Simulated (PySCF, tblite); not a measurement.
# C7H6AlBrS: geometry, infrared bands and NMR shifts

What infrared bands and NMR shifts should C7H6AlBrS (`[Br][AlH][CH2]C#Cc1cccs1`) show?

The runs use tblite 0.8.0 and PySCF 2.14.0, with density-fitted response routines of our own; the level of theory stands in each step. All values are computed, except where a source is named. Atoms are numbered from 0 throughout.

## (1) The molecule as given

16 atoms, charge 0, multiplicity 1; geometry from: force field or distance geometry start.

Bonds of the start (Å): Br0–Al1 2.41, Al1–C2 1.96, C2–C3 1.48, C3–C4 1.21, C4–C5 1.44, C5–C6 1.36, C6–C7 1.32, C7–C8 1.37, C8–S9 1.91, S9–C5 1.87, Al1–H10 1.59, C2–H11 1.11, C2–H12 1.11, C6–H13 1.14, C7–H14 1.14, C8–H15 1.08.

## (2) Relaxing the molecule with GFN2-xTB

What the job is given:

```
{"job": {"kind": "relax", "xc": "GFN2-xTB", "basis": "xTB"}, "charge": 0, "multiplicity": 1}
Br     5.815300    -1.060700     1.383500
Al     3.730500    -0.098100     0.652000
C      2.627200    -1.225500    -0.514200
C      1.222200    -0.798000    -0.328800
C      0.072300    -0.473500    -0.169000
C     -1.304500    -0.095600    -0.022000
C     -1.826900     0.907100     0.733800
C     -3.128000     1.138400     0.786100
C     -4.014200     0.379200     0.073200
S     -2.835500    -0.846300    -0.794900
H      3.749200     1.483100     0.494700
H      2.877900    -0.998700    -1.574800
H      2.758500    -2.295500    -0.257700
H     -1.101100     1.541900     1.335000
H     -3.558500     1.981500     1.422200
H     -5.092000     0.469500     0.037200
```

Started as:

```sh
> OMP_NUM_THREADS=1 python probes_run.py task.json out
```

One launch serves the whole session: the jobs run in the order shown.

The program printed:

```text
step      E/eV     max force
  0    -717.52917    5.943
  1    -718.04892    4.059
  2    -718.26336    4.470
  3    -718.57215    1.621
  4    -718.71272    1.044
  5    -718.85258    1.103
  6    -718.92690    0.781
  7    -718.96817    0.423
  8    -718.98953    0.361
  9    -719.00436    0.332
 10    -719.01688    0.283
 11    -719.02667    0.227
 12    -719.03237    0.203
 13    -719.03614    0.197
 14    -719.03984    0.182
 15    -719.04450    0.168
 16    -719.04915    0.199
 17    -719.05231    0.160
 18    -719.05430    0.112
 19    -719.05640    0.134
 20    -719.05918    0.194
 21    -719.06235    0.198
 22    -719.06530    0.167
 23    -719.06790    0.152
 24    -719.07025    0.153
 25    -719.07264    0.218
 26    -719.07493    0.191
 27    -719.07660    0.118
 28    -719.07812    0.112
 29    -719.08010    0.181
 30    -719.08242    0.215
 31    -719.08440    0.160
 32    -719.08557    0.090
 33    -719.08627    0.086
 34    -719.08704    0.088
 35    -719.08823    0.126
 36    -719.08982    0.126
 37    -719.09158    0.101
 38    -719.09334    0.111
 39    -719.09495    0.106
 40    -719.09626    0.092
 41    -719.09717    0.076
 42    -719.09772    0.057
 43    -719.09820    0.072
 44    -719.09885    0.100
 45    -719.09973    0.108
 46    -719.10071    0.092
 47    -719.10159    0.079
 48    -719.10240    0.069
 49    -719.10324    0.093
 50    -719.10423    0.114
 51    -719.10531    0.093
 52    -719.10646    0.091
 53    -719.10731    0.069
 54    -719.10803    0.069
 55    -719.10847    0.051
 56    -719.10879    0.055
 57    -719.10911    0.064
 58    -719.10963    0.089
 59    -719.11048    0.104
 60    -719.11147    0.076
 61    -719.11232    0.081
 62    -719.11299    0.063
 63    -719.11364    0.074
 64    -719.11450    0.112
 65    -719.11559    0.085
 66    -719.11678    0.164
 67    -719.11788    0.128
 68    -719.11954    0.103
 69    -719.12088    0.115
 70    -719.12285    0.143
 71    -719.12564    0.158
 72    -719.12885    0.116
 73    -719.13196    0.136
 74    -719.13156    0.233
 75    -719.13417    0.127
 76    -719.13585    0.085
 77    -719.13675    0.077
 78    -719.13860    0.094
 79    -719.13995    0.111
 80    -719.14096    0.101
 81    -719.14175    0.057
 82    -719.14235    0.053
 83    -719.14267    0.065
 84    -719.14291    0.057
 85    -719.14313    0.038
 86    -719.14333    0.033
 87    -719.14354    0.039
 88    -719.14377    0.044
 89    -719.14399    0.042
 90    -719.14417    0.037
 91    -719.14431    0.030
 92    -719.14441    0.022
 93    -719.14447    0.019
 94    -719.14452    0.014
 95    -719.14455    0.015
 96    -719.14457    0.012
 97    -719.14459    0.010
 98    -719.14462    0.013
 99    -719.14465    0.016
100    -719.14470    0.017
101    -719.14474    0.015
102    -719.14479    0.016
103    -719.14485    0.020
104    -719.14491    0.019
105    -719.14496    0.017
106    -719.14499    0.015
107    -719.14501    0.011
108    -719.14503    0.010
109    -719.14505    0.011
110    -719.14506    0.009
```

Along the way: (not every step is listed)

```
step  energy from step 0 (eV)  largest force (eV/Å)
   0                   0.0000                5.9430
   1                  -0.5197                4.0586
   2                  -0.7342                4.4696
   3                  -1.0430                1.6206
   4                  -1.1835                1.0437
   5                  -1.3234                1.1027
   6                  -1.3977                0.7810
   7                  -1.4390                0.4231
   8                  -1.4604                0.3612
  17                  -1.5231                0.1604
  26                  -1.5458                0.1905
  35                  -1.5591                0.1258
  44                  -1.5697                0.1000
  53                  -1.5781                0.0695
  62                  -1.5838                0.0625
  71                  -1.5965                0.1577
  80                  -1.6118                0.1012
  89                  -1.6148                0.0418
  98                  -1.6155                0.0126
 105                  -1.6158                0.0167
 106                  -1.6158                0.0151
 107                  -1.6158                0.0110
 108                  -1.6159                0.0097
 109                  -1.6159                0.0107
 110                  -1.6159                0.0087
```

Close pairs (by a distance rule), those that changed most:

```
   bond  before (Å)  after (Å)  change (Å)
  C8–S9       1.909      1.718      -0.191
Br0–Al1       2.410      2.255      -0.155
  C5–S9       1.872      1.746      -0.126
  C6–C7       1.323      1.408      +0.086
 C7–H14       1.141      1.075      -0.065
 C6–H13       1.136      1.075      -0.061
Al1–H10       1.589      1.530      -0.059
 Al1–C2       1.962      2.003      +0.041
```

The final coordinates are the input of the step that follows.

## (3) Infrared spectrum with GFN2-xTB

What the job is given:

```
{"job": {"kind": "ir", "xc": "GFN2-xTB", "basis": "xTB"}, "charge": 0, "multiplicity": 1}
Br     5.707098    -0.020041     0.872726
Al     3.476731    -0.160065     0.568967
C      2.518038    -1.452043    -0.623564
C      1.182062    -0.945319    -0.401663
C      0.111703    -0.443088    -0.143213
C     -1.186981     0.031735     0.059208
C     -1.590184     1.071325     0.852669
C     -2.983673     1.273983     0.824476
C     -3.626816     0.393247     0.014721
S     -2.549754    -0.713053    -0.738803
H      2.663183     0.855693     1.373442
H      2.767933    -1.401504    -1.692609
H      2.569691    -2.511044    -0.334822
H     -0.904512     1.663279     1.432171
H     -3.485698     2.043337     1.383552
H     -4.676419     0.322500    -0.191186
```

The program printed:

```text
mode    cm-1     km/mol
  1     -13.1      1.22
  2      28.6      0.83
  3      34.3      1.11
  4      72.0      1.28
  5      96.9      3.06
  6     106.8     10.96
  7     236.2      1.53
  8     283.7     16.97
  9     331.8      0.04
 10     367.2     18.23
 11     406.0      0.32
 12     420.2      3.72
 13     440.8     33.22
 14     472.2      0.09
 15     536.9     14.12
 16     550.0     82.11
 17     618.6    209.86
 18     641.4    206.10
 19     647.8     49.26
 20     724.9      0.98
 21     737.8     15.54
 22     809.7      7.02
 23     846.9     31.25
 24     848.3      0.38
 25     926.4     46.64
 26    1031.8      0.09
 27    1053.2     26.56
 28    1076.7      7.37
 29    1078.6      7.38
 30    1173.3      2.52
 31    1235.1     29.91
 32    1348.9      6.88
 33    1395.6      8.09
 34    1457.7     15.02
 35    1551.0      4.37
 36    1856.9    158.96
 37    2301.1     68.61
 38    2858.3      6.12
 39    2880.1     29.55
 40    3125.7     16.81
 41    3135.9     23.29
 42    3162.9      9.83
```

The strongest bands and the atoms that carry them (share of the mass-weighted mode):

```
cm⁻¹  km/mol                                  atoms
 441    33.2            Al1 50 %, Br0 22 %, C2 13 %
 550    82.1  H11 21 %, H12 20 %, H10 20 %, C2 17 %
 619   209.9                      H10 82 %, C2 13 %
 641   206.1                      Al1 42 %, C2 27 %
 648    49.3                       S9 34 %, C6 15 %
 926    46.6                       C5 36 %, C2 27 %
1857   159.0                               H10 96 %
2301    68.6                       C4 50 %, C3 48 %
```

## (4) Nuclear shieldings: PBE0/pcSseg-1

Same as in step 3 but for these lines:

```diff
@@ -1,2 +1,2 @@
-{"job": {"kind": "ir", "xc": "GFN2-xTB", "basis": "xTB"}, "charge": 0, "multiplicity": 1}
+{"job": {"kind": "nmr", "xc": "PBE0", "basis": "pcSseg-1"}, "charge": 0, "multiplicity": 1}
 Br     5.707098    -0.020041     0.872726
```

Method: GIAO PBE0/pcSseg-1 NMR shielding, non-relativistic, gas phase.

The program printed:

```text
coarse grid: 71096 points
cycle   1  E = -3483.8547195084  dE =  4.407e-01  |g| = 7.910e-01  |ddm| = 4.549e+00
cycle   2  E = -3483.8515342148  dE =  3.185e-03  |g| = 5.419e-01  |ddm| = 1.254e+00
cycle   3  E = -3483.9014692537  dE = -4.994e-02  |g| = 2.359e-01  |ddm| = 8.976e-01
cycle   4  E = -3483.9162204785  dE = -1.475e-02  |g| = 7.168e-02  |ddm| = 3.641e-01
cycle   5  E = -3483.9175202722  dE = -1.300e-03  |g| = 1.949e-02  |ddm| = 1.019e-01
cycle   6  E = -3483.9175926319  dE = -7.236e-05  |g| = 1.011e-02  |ddm| = 2.695e-02
cycle   7  E = -3483.9176176765  dE = -2.504e-05  |g| = 2.180e-03  |ddm| = 1.027e-02
cycle   8  E = -3483.9176186943  dE = -1.018e-06  |g| = 6.572e-04  |ddm| = 2.745e-03
final grid: 147400 points
cycle   9  E = -3483.9176205529  dE =  1.071e-07  |g| = 9.623e-04  |ddm| = 3.712e-03
cycle  10  E = -3483.9176200195  dE =  5.334e-07  |g| = 1.705e-03  |ddm| = 2.826e-03
cycle  11  E = -3483.9176207745  dE = -7.550e-07  |g| = 2.608e-04  |ddm| = 1.947e-03
cycle  12  E = -3483.9176207919  dE = -1.745e-08  |g| = 4.173e-05  |ddm| = 2.690e-04
cycle  13  E = -3483.9176207923  dE = -4.311e-10  |g| = 8.618e-06  |ddm| = 5.196e-05
converged SCF energy = -3483.9176207923

GIAO shielding tensors (ppm)
atom      isotropic    diamagn.    paramagn.     s11        s22        s33       span
  0 Br    2450.679    3123.400    -672.720   2034.982   2560.478   2756.578    721.596
  1 Al     325.756     792.889    -467.132    280.322    343.909    353.038     72.716
  2 C      179.733     259.228     -79.494    173.023    175.987    190.190     17.167
  3 C       82.379     265.446    -183.068      2.920     39.617    204.599    201.679
  4 C      104.214     246.579    -142.365     11.738     26.510    274.395    262.657
  5 C       52.545     267.935    -215.390    -24.194     51.504    130.324    154.518
  6 C       48.402     249.515    -201.113    -38.024     37.723    145.507    183.530
  7 C       56.061     255.137    -199.077    -22.844     40.524    150.502    173.346
  8 C       50.696     265.089    -214.393    -36.722     46.674    142.135    178.857
  9 S      235.878    1057.034    -821.157     72.628    255.143    379.862    307.234
 10 H       26.208      28.894      -2.686     21.316     25.931     31.377     10.062
 11 H       29.446      29.536      -0.090     24.053     28.428     35.858     11.805
 12 H       29.442      29.112       0.330     23.984     28.405     35.937     11.954
 13 H       24.353      32.722      -8.369     21.183     23.854     28.022      6.838
 14 H       24.669      29.775      -5.106     21.555     25.005     27.448      5.892
 15 H       24.665      30.266      -5.601     21.746     24.396     27.853      6.107
```

Run time: 4.3 min. Hardware: 1 thread of Intel Xeon at 2.50GHz, shared host; peak memory 1.1 GiB.

The references, computed at this level on geometries of the same kind, shield at (ppm): 1H TMS 31.72, 13C TMS 186.9, 33S CS2 504, 27Al AlH4- 490.0, 79Br HBr 2622. Their shielding less the atom's gives the shift. The references are single molecules in the gas phase. Shifts against hydride references such as AlH4− lie on their own scale. Atoms listed in one row are averaged.

```
   atoms                                          environment  σ (ppm)  δ (ppm)
      C6                                          aromatic CH     48.4    138.5
      C8                  aromatic CH next to the ring sulfur     50.7    136.2
      C5  substituted aromatic carbon next to the ring sulfur     52.5    134.4
      C7                                          aromatic CH     56.1    130.9
      C3                                        alkyne carbon     82.4    104.5
      C4                                        alkyne carbon    104.2     82.7
      C2                     propargylic sp3 CH2 bonded to Al    179.7      7.2
     H13                           hydrogen on an aromatic CH    24.35     7.36
     H15   hydrogen on an aromatic CH next to the ring sulfur    24.66     7.05
     H14                           hydrogen on an aromatic CH    24.67     7.05
     H10             hydrogen on an aluminium bonded to C, Br    26.21     5.51
H11, H12       hydrogen on a propargylic sp3 CH2 bonded to Al    29.44     2.27
     Br0                                 bromine bonded to Al     2451      171
     Al1                         aluminium bonded to C, Br, H    325.8    164.2
      S9                                 aromatic ring sulfur      236      268
```

Charges from the same density, by scheme (e):

```
atoms  Mulliken    IAO  Hirshfeld  ESP fit
  Br0     -0.38  -0.29      -0.19    -0.29
  Al1      0.93   0.86       0.51     0.79
   C2     -0.57  -0.62      -0.19    -0.71
   C3     -0.13  -0.05      -0.06     0.37
   C4      0.31  -0.08      -0.08    -0.45
   C5     -0.66  -0.16      -0.03     0.11
   C6      0.03  -0.17      -0.06    -0.03
   C7     -0.04  -0.18      -0.07    -0.37
   C8     -0.26  -0.31      -0.08    -0.17
   S9      0.31   0.34       0.11     0.04
```

Mayer bond orders: Br0–Al1 1.00, Al1–C2 0.80, C2–C3 1.12, C3–C4 2.19, C4–C5 1.04, C5–C6 1.52, C6–C7 1.28, C7–C8 1.57, C8–S9 1.17, S9–C5 1.16.

Ring of atoms C5, C6, C7, C8, S9: NICS(0) -12.7, NICS(1) -11.1, NICS(1)zz -25.2 ppm (means of both faces).

## (5) What came out

```
                                                              quantity                                             value
                             strongest single infrared mode (GFN2-xTB)                              619 cm⁻¹, 210 km/mol
                                          zero-point energy (GFN2-xTB)                                     61.3 kcal/mol
                                13C shifts against TMS (PBE0/pcSseg-1)  138.5, 136.2, 134.4, 130.9, 104.5, 82.7, 7.2 ppm
1H shifts against TMS (PBE0/pcSseg-1, means over atoms taken as alike)                  7.36, 7.05, 7.05, 5.51, 2.27 ppm
                               79Br shifts against HBr (PBE0/pcSseg-1)                                           171 ppm
                             27Al shifts against AlH4- (PBE0/pcSseg-1)                                         164.2 ppm
                                33S shifts against CS2 (PBE0/pcSseg-1)                                           268 ppm
```

What this shows: Relaxing lowered the energy by 1.616 eV in 110 steps; the close pair that moved most is C8–S9, from 1.909 to 1.718 Å. The lowest mode is slightly imaginary (13i cm⁻¹), a soft motion within the noise of the Hessian, so the minimum is not strictly shown. The strongest single mode, at 619 cm⁻¹, moves mainly H10. GFN2-xTB is a fitted tight-binding method: band positions and strengths are rough. Its intensities can rank the bands wrongly. At PBE0/pcSseg-1: The widest tensor belongs to Br0: span 722 ppm, with a paramagnetic part of -673 ppm. NICS(1)zz of -25 ppm above the planar ring from C5 marks a diatropic (aromatic) ring current. Spin-orbit coupling is left out, which matters for shieldings and couplings at and beside the heavy atoms.
